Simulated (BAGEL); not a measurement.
**UHF/STO-3G (density fitting with qzvpp-jkfit) run of GeF3 (SMILES [F][Ge]([F])[F])**

What is the electronic atomisation energy of GeF3 at UHF/STO-3G (density fitting with qzvpp-jkfit)? 

The calculation is run with BAGEL 1.2.2.

16 further runs of the same task are left out: 7 that didn't finish, 9 set aside as unsound or not needed.

**1. The structure to begin with**

GeF3 has 4 atoms, charge 0, and is taken as a doublet. SMILES: `[F][Ge]([F])[F]`. The shape is that of a PBE0-D4/def2-TZVP optimisation.

Bond lengths: F1–Ge2 1.721 Å, Ge2–F3 1.721 Å, Ge2–F4 1.721 Å. Angles: F1–Ge2–F3 106.5°, F1–Ge2–F4 106.5°, F3–Ge2–F4 106.5°.

**2. The energy at UHF/STO-3G (density fitting with qzvpp-jkfit)**

Contents of hf.json:

```json
{ "bagel": [

{
  "title": "molecule",
  "basis": "sto-3g",
  "df_basis": "qzvpp-jkfit",
  "angstrom": "true",
  "geometry": [
    { "atom": "F", "xyz": [    0.773000,   -0.481700,    1.324200 ] },
    { "atom": "Ge", "xyz": [    0.320400,   -0.234700,   -0.317300 ] },
    { "atom": "F", "xyz": [   -1.293100,   -0.812000,   -0.471700 ] },
    { "atom": "F", "xyz": [    0.255200,    1.468100,   -0.555500 ] }
  ]
},
{ "title": "uhf", "nopen": 1 },
{ "title": "print", "file": "orbitals.molden", "orbitals": "true" }

]}
```

On the command line:

```console
$ BAGEL_NUM_THREADS=1 BAGEL hf.json > hf.out
```

What it wrote:

```text
* using 1 threads per process

  ===============================================================
  ===============================================================

  *** Geometry ***

  { "atom" : "F", "xyz" : [      1.460758,     -0.910281,      2.502375 ] },
  { "atom" : "Ge", "xyz" : [      0.605468,     -0.443519,     -0.599610 ] },
  { "atom" : "F", "xyz" : [     -2.443605,     -1.534458,     -0.891384 ] },
  { "atom" : "F", "xyz" : [      0.482258,      2.774307,     -1.049743 ] },

  Number of auxiliary basis functions:      497

  Since a DF basis is specified, we compute 2- and 3-index integrals:
    o Being stored without compression. Storage requirement is 0.004 GB

  Number of basis functions:       33
  Number of electrons      :       59

    * METHOD: MOLECULE                             0.17

  *** Open-shell HF ***

  === Nuclear Repulsion ===
   312.3615180258

      * DIIS with orbital gradients will be used.

  === UHF iteration (sto-3g) ===
      0      -2345.72516815          0.03075014           0.06
      1      -2345.85024364          0.00622883           0.06
      2      -2345.85709882          0.00181540           0.05
      3      -2345.85817717          0.00077057           0.05
      4      -2345.85843230          0.00007919           0.06
      5      -2345.85843481          0.00001425           0.06
      6      -2345.85843491          0.00000312           0.06
      7      -2345.85843491          0.00000118           0.06
      8      -2345.85843491          0.00000046           0.06
      9      -2345.85843491          0.00000027           0.06
     10      -2345.85843491          0.00000010           0.06
     11      -2345.85843491          0.00000003           0.06
     12      -2345.85843491          0.00000001           0.06
    * SCF iteration converged.

    * S^2 (UHF) is 0.7647

    * Permanent dipole moment:
           (   -0.404958,     0.290157,     0.412454) a.u.

    * METHOD: UHF                                  0.83

    * METHOD: PRINT                                0.00

  ===============================================================
```

It took 1.1 s on 1 thread of Arm Neoverse V1, shared host.

**3. The F atom at the same level**

Contents of job.json:

```json
{ "bagel": [

{
  "title": "molecule",
  "basis": "sto-3g",
  "df_basis": "qzvpp-jkfit",
  "angstrom": true,
  "geometry": [
    { "atom": "F", "xyz": [       0.000000,       0.000000,       0.000000 ] }
  ]
},

{
  "title": "uhf",
  "charge": 0,
  "nopen": 1
},

{
  "title": "print",
  "file": "orbitals.molden",
  "orbitals": true
}

]}
```

Run the same way, it converges to -97.98659 Eh (log not shown).

**4. The Ge atom at the same level**

Contents of hf.json:

```json
{ "bagel" : [

{
  "title" : "molecule",
  "basis" : "sto-3g",
  "df_basis" : "qzvpp-jkfit",
  "angstrom" : true,
  "geometry" : [
    { "atom" : "Ge", "xyz" : [    0.000000,    0.000000,    0.000000 ] }
  ]
},
{ "title" : "uhf", "charge" : 0, "nopen" : 2 },
{ "title" : "print", "file" : "orbitals.molden", "orbitals" : true }

]}
```

Run the same way, it converges to -2051.63677 Eh (log not shown).

**5. What came out**

At UHF/STO-3G (density fitting with qzvpp-jkfit):

| quantity | value |
| --- | --- |
| molecule: total energy | -2345.85843 Eh |
| molecule: dipole moment | 1.64 D |
| molecule: ⟨S²⟩ | 0.765 |
| F atom: total energy | -97.98659 Eh |
| F atom: dipole moment | 0.00 D |
| F atom: ⟨S²⟩ | 0.750 |
| Ge atom: total energy | -2051.63677 Eh |
| Ge atom: dipole moment | 0.00 D |
| Ge atom: ⟨S²⟩ | 2.000 |
| electronic atomisation energy | 7.127 eV |

In words: Taking the molecule apart into free atoms costs 7.13 eV (164 kcal/mol), before zero-point energy and without spin-orbit coupling. Hartree–Fock lacks the correlation of the bonding pairs, which as a rule makes this value much too low; in minimal bases other errors can mask that. In a minimal basis such a difference can be off by several eV, whatever the method.
